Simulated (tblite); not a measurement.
# GFN1-xTB run of CH6BCl2P (SMILES C[B-]([PH3+])(Cl)Cl)

What is the vertical singlet–triplet gap of CH6BCl2P at GFN1-xTB? 

The calculation is run with tblite 0.8.0.

28 further runs of the same task are left out: 28 set aside as unsound or not needed.

### 1 Starting point

The species is CH6BCl2P (11 atoms), meant as a singlet with charge 0. As SMILES, `C[B-]([PH3+])(Cl)Cl`. The shape is that of a PBE0-D4/def2-TZVP optimisation.

Bond lengths: C1–B2 1.584 Å, B2–P3 1.997 Å, B2–Cl4 1.850 Å, B2–Cl5 1.850 Å, C1–H6 1.094 Å, C1–H7 1.094 Å, C1–H8 1.094 Å, P3–H9 1.408 Å, P3–H10 1.402 Å, P3–H11 1.408 Å. Some angles: C1–B2–P3 111.6°, C1–B2–Cl4 114.6°, C1–B2–Cl5 114.6°, P3–B2–Cl4 100.6°, P3–B2–Cl5 100.6°, Cl4–B2–Cl5 113.0°, B2–C1–H6 112.5°, B2–C1–H7 108.3°, B2–C1–H8 112.5°, B2–P3–H9 117.8°.

### 2 Energy and forces at GFN1-xTB

File job.py:

```python
import json
import numpy as np
from tblite.interface import Calculator

symbols = ["C", "B", "P", "Cl", "Cl", "H", "H", "H", "H", "H", "H"]
numbers = np.array([6, 5, 15, 17, 17, 1, 1, 1, 1, 1, 1])
positions = np.array([  # bohr
    [-2.743504, 0.556146, 0.789906],
    [-0.368497, 0.845274, -1.009114],
    [2.561146, -1.190338, 0.222799],
    [-0.792740, -0.503423, -4.206719],
    [1.041428, 4.044014, -1.054467],
    [-2.369906, 1.228322, 2.707978],
    [-4.282308, 1.706801, 0.026267],
    [-3.427207, -1.391594, 0.891006],
    [3.556465, -0.606602, 2.620294],
    [4.691434, -0.968485, -1.337926],
    [2.256900, -3.828207, 0.388906],
])

calc = Calculator("GFN1-xTB", numbers, positions, charge=0, uhf=0)
calc.set("verbosity", 0)
calc.set("accuracy", 0.1)
calc.add("spin-polarization", 1.0)
sp = calc.singlepoint()

print(f"E(total): {sp.get('energy') * 627.5095:.8f} kcal/mol")
eps = np.atleast_2d(sp.get("orbital-energies")) * 27.211386
occ = np.atleast_2d(sp.get("orbital-occupations"))
filled = occ.sum(axis=0) if eps.shape[0] == 1 else occ[0]
homo = np.nonzero(filled > 0.5)[0].max()
print(f"HOMO {eps[0, homo]:.4f} eV")
if homo + 1 < eps.shape[1]:
    print(f"LUMO {eps[0, homo + 1]:.4f} eV, gap {eps[0, homo + 1] - eps[0, homo]:.4f} eV")
mu = sp.get("dipole") * 2.541746
print(f"Dipole moment: {np.linalg.norm(mu):.4f} D, components " + " ".join(f"{c:.4f}" for c in mu))
q = sp.get("charges")
g = sp.get("gradient")
print("atom     charge      dE/dx        dE/dy        dE/dz   (Eh/bohr)")
for i, s in enumerate(symbols):
    print(f"{s:<2}{i + 1:<3} {q[i]:9.4f} {g[i, 0]:12.7f} {g[i, 1]:12.7f} {g[i, 2]:12.7f}")
print(f"gradient norm {np.linalg.norm(g):.6f} Eh/bohr")
out = {k: np.asarray(sp.get(k)).tolist() for k in ("energy", "gradient", "charges", "dipole", "orbital-energies", "orbital-occupations")}
out.update(symbols=symbols, positions=(positions * 0.529177210903).tolist())
json.dump(out, open("results.json", "w"))
```

Run with:

```
$ python job.py
```

Output:

```text
E(total): -11283.97585264 kcal/mol
HOMO -11.9937 eV
LUMO -6.1572 eV, gap 5.8364 eV
Dipole moment: 6.2010 D, components 2.9261 -3.8619 3.8698
atom     charge      dE/dx        dE/dy        dE/dz   (Eh/bohr)
C 1     -0.1924    0.0064253   -0.0027258    0.0003080
B 2      0.3411    0.0048409   -0.0023562    0.0006265
P 3      0.0367   -0.0066676    0.0026001    0.0000710
Cl4     -0.2891   -0.0028947    0.0010586   -0.0021090
Cl5     -0.2890   -0.0021383    0.0029415   -0.0007812
H 6      0.0353   -0.0005611    0.0014961    0.0022251
H 7      0.0547   -0.0002664    0.0012573   -0.0016540
H 8      0.0353   -0.0019634   -0.0019974   -0.0001468
H 9      0.0843    0.0004422    0.0059014    0.0119886
H 10     0.0988    0.0094053    0.0034061   -0.0103889
H 11     0.0843   -0.0066222   -0.0115817   -0.0001394
gradient norm 0.027234 Eh/bohr
```

It took 0.32 s on 1 thread of Intel Xeon at 2.50GHz (Skylake/Cascade Lake), shared host.

### 3 The triplet at the same level

File start.xyz:

```xyz
11

C     -1.451800     0.294300     0.418000
B     -0.195000     0.447300    -0.534000
P      1.355300    -0.629900     0.117900
Cl    -0.419500    -0.266400    -2.226100
Cl     0.551100     2.140000    -0.558000
H     -1.254100     0.650000     1.433000
H     -2.266100     0.903200     0.013900
H     -1.813600    -0.736400     0.471500
H      1.882000    -0.321000     1.386600
H      2.482600    -0.512500    -0.708000
H      1.194300    -2.025800     0.205800
```

File run.py:

```python
# GFN1-xTB energy and gradient
import json
import numpy as np
from tblite.interface import Calculator
from tblite.interface import symbols_to_numbers

symbols = list(map(str, np.loadtxt("start.xyz", skiprows=2, usecols=0, dtype=str, ndmin=1)))
numbers = np.array(symbols_to_numbers(symbols))
positions = np.loadtxt("start.xyz", skiprows=2, usecols=(1, 2, 3), ndmin=2) / 0.5291772

tb = Calculator("GFN1-xTB", numbers, positions, charge=0, uhf=2)
tb.set("accuracy", 0.1)
tb.add("spin-polarization", 1.0)
res = tb.singlepoint()

print(f"Energy: {res.get('energy') * 2625.4996:.8f} kJ/mol")
eps = np.atleast_2d(res.get("orbital-energies")) * 27.211386
occ = np.atleast_2d(res.get("orbital-occupations"))
filled = occ.sum(axis=0) if eps.shape[0] == 1 else occ[0]
homo = np.nonzero(filled > 0.5)[0].max()
print("  MO   occupation   energy/eV")
for i in range(max(0, homo - 4), min(eps.shape[1], homo + 5)):
    print(f"{i + 1:4d} {filled[i]:10.4f} {eps[0, i]:12.4f}")
mu = res.get("dipole") * 2.541746
print(f"|mu|: {np.linalg.norm(mu):.4f} D, components " + " ".join(f"{c:.4f}" for c in mu))
q = res.get("charges")
g = res.get("gradient")
print("atom     charge      dE/dx        dE/dy        dE/dz   (Eh/bohr)")
for i, s in enumerate(symbols):
    print(f"{s:<2}{i + 1:<3} {q[i]:9.4f} {g[i, 0]:12.7f} {g[i, 1]:12.7f} {g[i, 2]:12.7f}")
print(f"gradient norm {np.linalg.norm(g):.6f} Eh/bohr")
out = {k: np.asarray(res.get(k)).tolist() for k in ("energy", "gradient", "charges", "dipole", "orbital-energies", "orbital-occupations")}
out.update(symbols=symbols, positions=(positions * 0.529177210903).tolist())
json.dump(out, open("results.json", "w"))
```

Run with:

```
$ python run.py
```

Output:

```text
------------------------------------------------------------
  cycle        total energy    energy error   density error
------------------------------------------------------------
      1     -17.68415803804  -1.7786033E+01   3.0738023E-01
      2     -17.56312898595   1.2102905E-01   2.1923771E-01
      3     -16.97032705069   5.9280194E-01   2.2762313E-01
      4     -17.74487155053  -7.7454450E-01   4.4530292E-02
      5     -17.75131255727  -6.4410067E-03   2.4456264E-02
      6     -17.74816250988   3.1500474E-03   1.9002120E-02
      7     -17.75191015408  -3.7476442E-03   9.3026577E-03
      8     -17.75203116394  -1.2100987E-04   2.6281064E-03
      9     -17.75202585970   5.3042389E-06   1.3409651E-03
     10     -17.75203820100  -1.2341296E-05   3.1771377E-04
     11     -17.75203898100  -7.7999514E-07   9.6729170E-05
     12     -17.75203897850   2.4983642E-09   6.1658087E-05
     13     -17.75203901476  -3.6266503E-08   7.3718794E-06
     14     -17.75203901451   2.5718805E-10   8.4999883E-06
     15     -17.75203901484  -3.3683278E-10   1.3758267E-06
------------------------------------------------------------

 total:                                   0.057 sec
Energy: -46607.97133266 kJ/mol
  MO   occupation   energy/eV
  13     1.0000     -12.8126
  14     1.0000     -12.5364
  15     1.0000     -12.4540
  16     1.0000     -11.8930
  17     0.9993      -5.1504
  18     0.0007      -4.7722
  19     0.0000      -4.6596
  20     0.0000      -4.2103
  21     0.0000      -3.4178
|mu|: 2.6839 D, components 1.0512 -1.6788 1.8110
atom     charge      dE/dx        dE/dy        dE/dz   (Eh/bohr)
C 1     -0.1660    0.0055246    0.0021816   -0.0062492
B 2      0.2960   -0.0064091   -0.0102743    0.0185808
P 3      0.0249    0.0375775    0.0341831   -0.0712513
Cl4     -0.1794    0.0040215    0.0047809    0.0090724
Cl5     -0.1793   -0.0022185   -0.0106380   -0.0016451
H 6      0.0261   -0.0012459    0.0028619    0.0036510
H 7      0.0542   -0.0016818   -0.0000063    0.0009914
H 8      0.0261   -0.0036687   -0.0031577   -0.0004739
H 9      0.0493   -0.0126033   -0.0082868    0.0140046
H 10    -0.0013   -0.0085246   -0.0078144    0.0162215
H 11     0.0494   -0.0107716   -0.0038299    0.0170978
gradient norm 0.098791 Eh/bohr
```

It took 0.5 s on 1 thread of Intel Xeon at 2.50GHz (Skylake/Cascade Lake), shared host.

### 4 Outcome

At GFN1-xTB:

| quantity | value |
| --- | --- |
| singlet: total energy | -17.98216 Eh |
| singlet: dipole moment | 6.20 D |
| singlet: HOMO energy | -11.99 eV |
| singlet: LUMO energy | -6.16 eV |
| singlet: HOMO–LUMO gap | 5.84 eV |
| singlet: largest force on an atom | 0.742 eV/Å |
| triplet: total energy | -17.75204 Eh |
| triplet: dipole moment | 2.68 D |
| triplet: HOMO energy (as the program lists it) | -5.15 eV |
| triplet: LUMO energy (as the program lists it) | -4.77 eV |
| triplet: largest force on an atom | 4.500 eV/Å |
| vertical energy of the triplet above the singlet | 6.262 eV |

What this shows: At this shape the triplet lies 6.26 eV (604 kJ/mol) above the singlet. The largest force (singlet) is 0.74 eV/Å: the shape isn't a stationary point for this species at this level.
